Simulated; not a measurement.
# C: one candidate of a structure search, part 2 of 3

The task: take a trial cell of C to zero force and stress.

DFT PBE, scalar-relativistic, plane waves, PAW. The steps go on from the part before.

### 6 Full relaxation

The end of the coarse run is made exact in the group found at a tolerance of 0.06 Å and reduced to its primitive cell.

Contents of input.yaml:

```yaml
crystal:
  lattice:
    - [1.673164925, 0.0, 0.0]
    - [0.0, 1.673164925, 0.0]
    - [0.0, 0.0, 2.2460839126]
  atoms:
    - { symbol: C, position: [0.5, 0.5, 0.0] }
basis:
  ecutwfc: 420
kpoints:
  mp_grid: { grid: [32, 32, 24] }
hamiltonian:
  xc: pbe
scf:
  occupations: { method: gaussian, width: 0.1 }
output:
  forces: true
  stress: true
  eigenvalues: true
relax:
  adjacent_minimum: "off"
  f_tol: 0.01
  max_steps: 80
  cell: { stress_tol: 0.05 }
```

The run is started by

```bash
dft run input.yaml --threads 1 --pin off --max-ram 2560MiB --backend cpu --events-out ev --progress --plain --runs-dir out
```

Log:

```text
Warning: RAYON_NUM_THREADS=1 ignored (pool sized by the plan → 1); use --threads N
Engine: dft, x86_64-unknown-linux-gnu
Pseudopotentials: kind: paw
Pseudopotential: C, paw, valence charge 4, recommended cutoff 420 eV (normal), C.paw
Functional definition: PBE
  parameter kappa = 0.804
  parameter beta = 0.06672455060314922
  exchange = pbe_x(kappa = kappa, mu = beta*pi^2/3)
  correlation = pbe_c(beta = beta)
Crystal: 1 atoms, lattice volume = 6.288 Å³
Basis set: ecut = 420 eV, 123 PW (Γ), exchange–correlation on 24×24×32 points (8 copies of the dense FFT grid, shifted against one another)
Bands: 6, of which v1, the nominal top of the filled ones, is band 2 counted from 1 (1 counted from 0)
Symmetry: 16 space group operations
Space group: P4/mmm (ITA 123), of the structure as read, at distance tolerance 1.8e-5 Å
k-points: 1989 of 24576
Non-local potential: C, projectors of the file, l = 0: 2, l = 1: 2, l = 2: 1
PAW form: soft (Blöchl's): semilocal exchange-correlation on the pseudo side does not see the compensation charge
PAW one-centre angular grid: C, 110 points (default); XC on 64 Gauss nodes
Initial density: superposition of atomic densities (neutral atoms: chi_scale 0, normalization atom), corrected by the library's trained network
Initial wavefunctions: pseudopotential atomic-orbital guess
Functional: x = pbe(κ = 0.804, μ = 0.2195149727645171), c = pbe(β = 0.06672455060314922)
SCF iter   1: F=—  HF=-248.207099 eV  |F-HF|=—  |Δ(HF+E_count)|=         —  Δρ=1.15e-2  dr2=6.55e-3  ethr=1.77e-3  ⟨swp⟩=5.0  Hψ=95633  notcnv=0
preconditioner: auto → none  [metal: Δε(μ)=0.006 eV  Ē_g=24.233 eV  σ=0.100 eV  W_gap=0.03  n_scr=0 (ndim 8)  ℏωp=29.6 eV  f_vac=0.000  D(μ)=0.28/eV (n_scr^D=2)]
SCF iter   2: F=—  HF=-248.204902 eV  |F-HF|=—  |Δ(HF+E_count)|=   2.20e-3  Δρ=3.70e-3  dr2=6.42e-4  ethr=1.64e-4  ⟨swp⟩=1.0  Hψ=27846  notcnv=0
SCF iter   3: F=—  HF=-248.204738 eV  |F-HF|=—  |Δ(HF+E_count)|=   1.64e-4  Δρ=4.46e-4  dr2=6.26e-6  ethr=1.61e-5  ⟨swp⟩=1.6  Hψ=13773  notcnv=0
SCF iter   4: F=—  HF=-248.204750 eV  |F-HF|=—  |Δ(HF+E_count)|=   1.26e-5  Δρ=7.91e-5  dr2=1.94e-7  ethr=1.57e-7  ⟨swp⟩=2.3  Hψ=15280  notcnv=0
iter 5 did not close the SCF: its close was put off for the readings that it lacked (scf_convergence_deferred on its scf_iter line)
SCF iter   5: F=-248.204750 eV  HF=-248.204750 eV  |F-HF|=3.62e-10  |Δ(HF+E_count)|=   6.36e-8  Δρ=7.82e-6  dr2=2.10e-9  ethr=4.86e-9  ⟨swp⟩=2.0  Hψ=15464  notcnv=0
SCF iter   6: F=-248.204750 eV  HF=-248.204750 eV  |F-HF|=2.59e-12  |Δ(HF+E_count)|=  5.29e-10  Δρ=8.36e-7  dr2=2.63e-11  ethr=5.26e-11  ⟨swp⟩=1.3  Hψ=35347  notcnv=0
SCF 1 converged in 6 iterations: F = -248.204750 eV  dr2 = 2.63e-11
relax step   1: F+E_penalty+E_count = -248.20475019 eV  Δ(F+E_penalty+E_count) = +0.000e0 eV  max|allowed force component| = 0.000e0 eV/Å  Δτ_max = 0.0000 Å  P = -6.124 GPa  Ω = 6.288 Å³  (6 SCF iters, dr2 threshold 1.00e-7 eV, accepted)
Crystal: 1 atoms, lattice volume = 6.199 Å³
Initial density: handed on by an earlier stage of this run
Initial wavefunctions: those handed on with the density
iter 1 solved again at ethr=5.27e-6 eV; its pass at ethr=3.10e-3 eV (dr2=2.11e-4 eV) is discarded
SCF iter   1: F=—  HF=-248.207584 eV  |F-HF|=—  |Δ(HF+E_count)|=         —  Δρ=1.97e-3  dr2=2.06e-4  ethr=5.27e-6  ⟨swp⟩=1.0  Hψ=113500  notcnv=0
preconditioner: auto → none  [metal: Δε(μ)=0.007 eV  Ē_g=24.468 eV  σ=0.100 eV  W_gap=0.04  n_scr=0 (ndim 8)  ℏωp=29.8 eV  f_vac=0.000  D(μ)=0.27/eV (n_scr^D=2)]
SCF iter   2: F=—  HF=-248.207526 eV  |F-HF|=—  |Δ(HF+E_count)|=   5.75e-5  Δρ=6.54e-4  dr2=2.13e-5  ethr=5.14e-6  ⟨swp⟩=1.3  Hψ=12731  notcnv=0
SCF iter   3: F=—  HF=-248.207530 eV  |F-HF|=—  |Δ(HF+E_count)|=   4.15e-6  Δρ=9.75e-5  dr2=2.73e-7  ethr=5.32e-7  ⟨swp⟩=2.0  Hψ=15016  notcnv=0
SCF iter   4: F=-248.207531 eV  HF=-248.207531 eV  |F-HF|=4.81e-10  |Δ(HF+E_count)|=   3.67e-7  Δρ=4.94e-6  dr2=6.90e-10  ethr=2.50e-9  ⟨swp⟩=5.0  Hψ=61274  notcnv=0
SCF 2 converged in 4 iterations: F = -248.207531 eV  dr2 = 6.90e-10
relax step   2: F+E_penalty+E_count = -248.20753051 eV  Δ(F+E_penalty+E_count) = -2.780e-3 eV  max|allowed force component| = 0.000e0 eV/Å  Δτ_max = 0.0000 Å  P = -2.780 GPa  Ω = 6.199 Å³  energy of the carried Pulay correction = +4.618e-4 eV  (4 SCF iters, dr2 threshold 1.00e-7 eV, accepted)
Crystal: 1 atoms, lattice volume = 6.051 Å³
iter 1 solved again at ethr=9.36e-6 eV; its pass at ethr=3.10e-3 eV (dr2=3.74e-4 eV) is discarded
SCF iter   1: F=—  HF=-248.210282 eV  |F-HF|=—  |Δ(HF+E_count)|=         —  Δρ=2.71e-3  dr2=3.62e-4  ethr=9.36e-6  ⟨swp⟩=1.9  Hψ=118800  notcnv=0
preconditioner: auto → none  [metal: Δε(μ)=0.008 eV  Ē_g=24.802 eV  σ=0.100 eV  W_gap=0.05  n_scr=0 (ndim 8)  ℏωp=30.2 eV  f_vac=0.000  D(μ)=0.29/eV (n_scr^D=2)]
SCF iter   2: F=—  HF=-248.210221 eV  |F-HF|=—  |Δ(HF+E_count)|=   6.04e-5  Δρ=1.03e-3  dr2=4.64e-5  ethr=9.05e-6  ⟨swp⟩=1.4  Hψ=12821  notcnv=0
SCF iter   3: F=—  HF=-248.210232 eV  |F-HF|=—  |Δ(HF+E_count)|=   1.08e-5  Δρ=1.75e-4  dr2=8.23e-7  ethr=1.16e-6  ⟨swp⟩=2.0  Hψ=15596  notcnv=0
SCF iter   4: F=-248.210233 eV  HF=-248.210233 eV  |F-HF|=2.73e-9  |Δ(HF+E_count)|=   1.12e-6  Δρ=1.03e-5  dr2=2.48e-9  ethr=2.50e-9  ⟨swp⟩=5.0  Hψ=61685  notcnv=0
SCF 3 converged in 4 iterations: F = -248.210233 eV  dr2 = 2.48e-9
relax step   3: F+E_penalty+E_count = -248.21023331 eV  Δ(F+E_penalty+E_count) = -2.703e-3 eV  max|allowed force component| = 0.000e0 eV/Å  Δτ_max = 0.0000 Å  P = +1.555 GPa  Ω = 6.051 Å³  energy of the carried Pulay correction = +1.224e-3 eV  (4 SCF iters, dr2 threshold 1.00e-7 eV, accepted)
[... from here on, the SCF cycles and remarks between the steps are left out ...]
relax step   4: F+E_penalty+E_count = -248.21352408 eV  Δ(F+E_penalty+E_count) = -3.291e-3 eV  max|allowed force component| = 0.000e0 eV/Å  Δτ_max = 0.0000 Å  P = +5.846 GPa  Ω = 5.870 Å³  energy of the carried Pulay correction = +2.150e-3 eV  (4 SCF iters, dr2 threshold 1.00e-7 eV, accepted)
relax step   5: F+E_penalty+E_count = -248.21473266 eV  Δ(F+E_penalty+E_count) = -1.209e-3 eV  max|allowed force component| = 0.000e0 eV/Å  Δτ_max = 0.0000 Å  P = +6.353 GPa  Ω = 5.786 Å³  energy of the carried Pulay correction = +2.557e-3 eV  (4 SCF iters, dr2 threshold 1.00e-7 eV, accepted)
relax step   6: F+E_penalty+E_count = -248.21657309 eV  Δ(F+E_penalty+E_count) = -1.840e-3 eV  max|allowed force component| = 0.000e0 eV/Å  Δτ_max = 0.0000 Å  P = +0.330 GPa  Ω = 5.869 Å³  energy of the carried Pulay correction = +2.052e-3 eV  (4 SCF iters, dr2 threshold 1.00e-7 eV, accepted)
relax step   7: F+E_penalty+E_count = -248.21719264 eV  Δ(F+E_penalty+E_count) = -6.196e-4 eV  max|allowed force component| = 0.000e0 eV/Å  Δτ_max = 0.0000 Å  P = +0.038 GPa  Ω = 5.845 Å³  energy of the carried Pulay correction = +2.161e-3 eV  (3 SCF iters, dr2 threshold 1.00e-7 eV, accepted)
relax step   8: F+E_penalty+E_count = -248.21682418 eV  Δ(F+E_penalty+E_count) = +3.685e-4 eV  max|allowed force component| = 0.000e0 eV/Å  Δτ_max = 0.0000 Å  P = -0.643 GPa  Ω = 5.748 Å³  energy of the carried Pulay correction = +2.594e-3 eV  (4 SCF iters, dr2 threshold 1.00e-7 eV, rejected (line search))
relax step   9: F+E_penalty+E_count = -248.21798742 eV  Δ(F+E_penalty+E_count) = -7.948e-4 eV  max|allowed force component| = 0.000e0 eV/Å  Δτ_max = 0.0000 Å  P = +0.173 GPa  Ω = 5.803 Å³  energy of the carried Pulay correction = +2.356e-3 eV  (5 SCF iters, accepted)
relax step  10: F+E_penalty+E_count = -248.21803759 eV  Δ(F+E_penalty+E_count) = -5.017e-5 eV  max|allowed force component| = 0.000e0 eV/Å  Δτ_max = 0.0000 Å  P = +0.083 GPa  Ω = 5.795 Å³  energy of the carried Pulay correction = +2.387e-3 eV  (3 SCF iters, dr2 threshold 1.00e-7 eV, accepted)
relax step  11: F+E_penalty+E_count = -248.21802405 eV  Δ(F+E_penalty+E_count) = +1.353e-5 eV  max|allowed force component| = 0.000e0 eV/Å  Δτ_max = 0.0000 Å  P = +0.004 GPa  Ω = 5.798 Å³  energy of the carried Pulay correction = +2.373e-3 eV  (2 SCF iters, dr2 threshold 2.72e-8 eV, accepted)
relax step  12: F+E_penalty+E_count = -248.21717987 eV  Δ(F+E_penalty+E_count) = +8.442e-4 eV  max|allowed force component| = 0.000e0 eV/Å  Δτ_max = 0.0000 Å  P = -0.226 GPa  Ω = 5.798 Å³  stress off target by 6.46e-1 GPa  SCF on the basis re-selected at this cell (its energy is not comparable with the rows above)  (4 SCF iters)
relax step  13: F+E_penalty+E_count = -248.21727116 eV  Δ(F+E_penalty+E_count) = -9.129e-5 eV  max|allowed force component| = 0.000e0 eV/Å  Δτ_max = 0.0000 Å  P = +0.001 GPa  Ω = 5.784 Å³  energy of the carried Pulay correction = +5.917e-5 eV  (3 SCF iters, dr2 threshold 1.00e-7 eV, accepted)
relax step  14: F+E_penalty+E_count = -248.21727007 eV  Δ(F+E_penalty+E_count) = +1.091e-6 eV  max|allowed force component| = 0.000e0 eV/Å  Δτ_max = 0.0000 Å  P = +0.051 GPa  Ω = 5.785 Å³  energy of the carried Pulay correction = +5.677e-5 eV  (3 SCF iters, dr2 threshold 4.10e-8 eV, accepted)
relax step  15: F+E_penalty+E_count = -248.21726635 eV  Δ(F+E_penalty+E_count) = +3.717e-6 eV  max|allowed force component| = 0.000e0 eV/Å  Δτ_max = 0.0000 Å  P = +0.001 GPa  Ω = 5.786 Å³  energy of the carried Pulay correction = +5.285e-5 eV  (2 SCF iters, dr2 threshold 1.42e-8 eV, accepted)
iter 1 solved again at ethr=8.95e-8 eV; its pass at ethr=3.10e-3 eV (dr2=3.58e-6 eV) is discarded
SCF iter   1: F=—  HF=-248.217213 eV  |F-HF|=—  |Δ(HF+E_count)|=         —  Δρ=2.07e-5  dr2=7.75e-9  ethr=8.95e-8  ⟨swp⟩=2.0  Hψ=125608  notcnv=0
SCF iter   2: F=—  HF=-248.217214 eV  |F-HF|=—  |Δ(HF+E_count)|=   8.71e-7  Δρ=9.27e-6  dr2=1.04e-9  ethr=1.94e-10  ⟨swp⟩=2.1  Hψ=15213  notcnv=0
SCF iter   3: F=—  HF=-248.217214 eV  |F-HF|=—  |Δ(HF+E_count)|=   1.73e-9  Δρ=1.46e-6  dr2=1.50e-11  ethr=2.60e-11  ⟨swp⟩=2.2  Hψ=15832  notcnv=0
SCF iter   4: F=-248.217214 eV  HF=-248.217214 eV  |F-HF|=2.84e-14  |Δ(HF+E_count)|=  7.00e-11  Δρ=6.05e-8  dr2=8.62e-14  ethr=1.00e-12  ⟨swp⟩=4.2  Hψ=30441  notcnv=0
SCF 16 converged in 4 iterations: F = -248.217214 eV  dr2 = 8.62e-14
relax step  16: F+E_penalty+E_count = -248.21721431 eV  Δ(F+E_penalty+E_count) = +5.205e-5 eV  max|allowed force component| = 0.000e0 eV/Å  Δτ_max = 0.0000 Å  P = -0.009 GPa  Ω = 5.786 Å³  stress off target by 3.06e-2 GPa  SCF on the basis re-selected at this cell (its energy is not comparable with the rows above)  (4 SCF iters)
basis re-selected at this cell: Δ(F+E_penalty+E_count) = +5.205e-5 eV, ΔP = -0.010 GPa vs the last step (what re-selecting the basis moved, of the pressure what is left beyond the Pulay correction that the steps carried, after the strain that the cell walked since its last selection, with what the two solves' SCF thresholds leave and, on support functions, any second-order correction that the steps lacked; it is no measure of the basis error at this ecutwfc). This SCF's stress stands 3.06e-2 GPa from its target on what of the cell is left free (relax.cell.stress_tol is 5.00e-2 GPa) and its largest allowed force component is 0.00e0 eV/Å (relax.f_tol is 1.00e-2 eV/Å): within both
SCF converged after 4 iterations
Free energy (F): -248.217214 eV
Harris-Foulkes:  -248.217214 eV  (|F-HF|=2.84e-14)
Internal energy: -248.216237 eV  (E = F + TS)
E sigma→0 (E₀):  -248.216726 eV
Entropy (-TS):   -0.000977 eV (-0.977 meV/atom)
Fermi energy:    13.728358 eV
--- Per-component energies (eV) ---
  E_band       = 20.527677
  E_kinetic    = 86.994344
  E_local      = -43.710799  (includes V_loc(G=0)·N_el)
  E_nonlocal   = 26.949955
  E_hartree    = 7.540561
  E_xc         = -47.718468
  E_vxc        = -59.208307  (∫ρ·V_xc dr)
  E_paw        = -98.367214  (= ΣΔE_a)
  E_vpaw       = -5.578642  (= ΣTr[D̂ρ^β])
  E_aug_tail   = 0.000005  (compensation charges beyond the density's cutoff)
  E_ewald      = -179.904621
  E_smearing   = -0.000977  (= −TS)
  E_closure    = -0.000000  (closes the sum)
  Σ components = -248.217214   (vs F -248.217214, Δ=0.00e0)
--- Forces (eV/Å), atoms counted from 1 ---
  atom   1  C      0.00000000     0.00000000     0.00000000
  max |Σ_I F_I| component: 7.89e-31 eV/Å
--- Stress (GPa, compression-positive) ---
        0.002260       0.000000       0.000000
        0.000000       0.002260       0.000000
        0.000000       0.000000      -0.030609
  P = ⅓ Tr σ = -0.0087 GPa (-0.087 kbar)
--- Band table (eV; the first three rows and the last of 1989) ---
  k-point 0: bands = ["-7.9682", "16.5849", "26.1675", "26.1675", "31.2091", "43.2942"]
  k-point 1: bands = ["-7.9173", "16.2203", "26.1894", "26.1894", "31.6390", "43.3445"]
  k-point 2: bands = ["-7.7650", "15.2385", "26.2565", "26.2565", "32.8091", "43.4962"]
  k-point 1988: bands = ["11.4249", "11.4249", "16.2856", "22.1352", "29.6241", "32.5986"]
--- Relaxed structure (14 steps of the walk, 13 accepted, 2 SCFs on fresh bases) ---
  F+E_penalty+E_count = -248.21721431 eV   max|allowed force component| = 0.000e0 eV/Å   (the final SCF, on the basis selected at the relaxed cell)
  cell:  # Å, volume = 5.7859 Å³
    - [1.6879291989437508, -9.803458134310206e-35, 0.0]
    - [-9.803458134310206e-35, 1.6879291989437508, 0.0]
    - [0.0, 0.0, 2.0307848936369965]
  atoms:
    - { symbol: C, position: [0.5, 0.5, 0.0] }
```

Run time: 5 min. Hardware: 1 thread of Intel Xeon at 2.50GHz (Skylake/Cascade Lake), shared host; peak memory 0.46 GiB.

The steps of the relaxation:

| step | E - E(step 1) (eV/cell) | largest force component (eV/Å) | pressure (GPa) | volume (Å³) |
| --- | --- | --- | --- | --- |
| 1 | 0.0000 | 0.0000 | -6.12 | 6.29 |
| 2 | -0.0028 | 0.0000 | -2.78 | 6.20 |
| 3 | -0.0055 | 0.0000 | 1.55 | 6.05 |
| 4 | -0.0088 | 0.0000 | 5.85 | 5.87 |
| 5 | -0.0100 | 0.0000 | 6.35 | 5.79 |
| 6 | -0.0118 | 0.0000 | 0.33 | 5.87 |
| 7 | -0.0124 | 0.0000 | 0.04 | 5.84 |
| 8 | -0.0121 | 0.0000 | -0.64 | 5.75 |
| 9 | -0.0132 | 0.0000 | 0.17 | 5.80 |
| 10 | -0.0133 | 0.0000 | 0.08 | 5.80 |
| 11 | -0.0133 | 0.0000 | 0.00 | 5.80 |
| 12 | -0.0124 | 0.0000 | -0.23 | 5.80 |
| 13 | -0.0125 | 0.0000 | 0.00 | 5.78 |
| 14 | -0.0125 | 0.0000 | 0.05 | 5.79 |
| 15 | -0.0125 | 0.0000 | 0.00 | 5.79 |
| 16 | -0.0125 | 0.0000 | -0.01 | 5.79 |

Step 1 is the start. Steps 12, 16 each repeat the geometry before them on a plane-wave basis chosen anew, so the energy can jump there without any move. Step 8 was tried and not accepted.

|  | before | after | change |
| --- | --- | --- | --- |
| a (Å) | 1.673 | 1.688 | +0.9 % |
| b (Å) | 1.673 | 1.688 | +0.9 % |
| c (Å) | 2.246 | 2.031 | -9.6 % |
| volume (Å³/atom) | 6.29 | 5.79 | -8.0 % |
| shortest distance (Å) | 1.673 | 1.688 | +0.9 % |
| space group (0.01 Å) | P4/mmm | P4/mmm | same |

The run keeps the 16 symmetry operations of the start, so it could not have lowered the symmetry.

### 7 Changed: mp_grid.grid [21, 21, 16], dr2_threshold 1.0e-11

Contents of input.yaml:

```yaml
crystal:
  lattice:
    - [1.6879291989, 0.0, 0.0]
    - [0.0, 1.6879291989, 0.0]
    - [0.0, 0.0, 2.0307848936]
  atoms:
    - { symbol: C, position: [0.5, 0.5, 0.0] }
basis:
  ecutwfc: 420
kpoints:
  mp_grid: { grid: [21, 21, 16] }
hamiltonian:
  xc: pbe
scf:
  occupations: { method: gaussian, width: 0.1 }
  convergence: { dr2_threshold: 1.0e-11 }
output:
  forces: true
  eigenvalues: true
  stress: true
```

The run is started by

```bash
dft run input.yaml --threads 1 --pin off --max-ram 2560MiB --backend cpu --events-out ev --progress --plain --runs-dir out
```

Log, shortened:

```text
Warning: RAYON_NUM_THREADS=1 ignored (pool sized by the plan → 1); use --threads N
[...]
[... 3 set-up lines as earlier in the session ...]
[...]
Crystal: 1 atoms, lattice volume = 5.786 Å³
Basis set: ecut = 420 eV, 115 PW (Γ), exchange–correlation on 24×24×30 points (8 copies of the dense FFT grid, shifted against one another)
[...]
Entropy (-TS):   -0.000946 eV (-0.946 meV/atom)
Fermi energy:    13.700507 eV
[...]
--- Forces (eV/Å), atoms counted from 1 ---
  atom   1  C     -0.00000000    -0.00000000     0.00000000
[...]
--- Stress (GPa, compression-positive) ---
       -0.097442       0.000000       0.000000
        0.000000      -0.097442       0.000000
        0.000000       0.000000      -0.485610
  P = ⅓ Tr σ = -0.2268 GPa (-2.268 kbar)
--- Band table (eV; the first three rows and the last of 594) ---
  k-point 0: bands = ["-7.9688", "16.5843", "26.1660", "26.1660", "31.2090", "43.2935"]
[...]
```

It took 4 s on 1 thread of Intel Xeon at 2.50GHz (Skylake/Cascade Lake), shared host; peak memory 0.29 GiB.

| run | ending | energy change | pressure (GPa) | gap (eV) | force (eV/Å) | cycles | time |
| --- | --- | --- | --- | --- | --- | --- | --- |
| step 6 | converged | 0 | 0.0 | 0.00 | 0.00 | - | 5 min |
| variant | converged | -1.3 meV/atom | -0.2 | 0.00 | 0.00 | 6 | 4 s |

Changing the k-point mesh and convergence setting moves the energy by -1.3 meV/atom. Sampling errors of the energy have no fixed sign. The other settings changed steer the path, not the converged energy, so the shift is the mesh's.

[end of part 2 of 3]
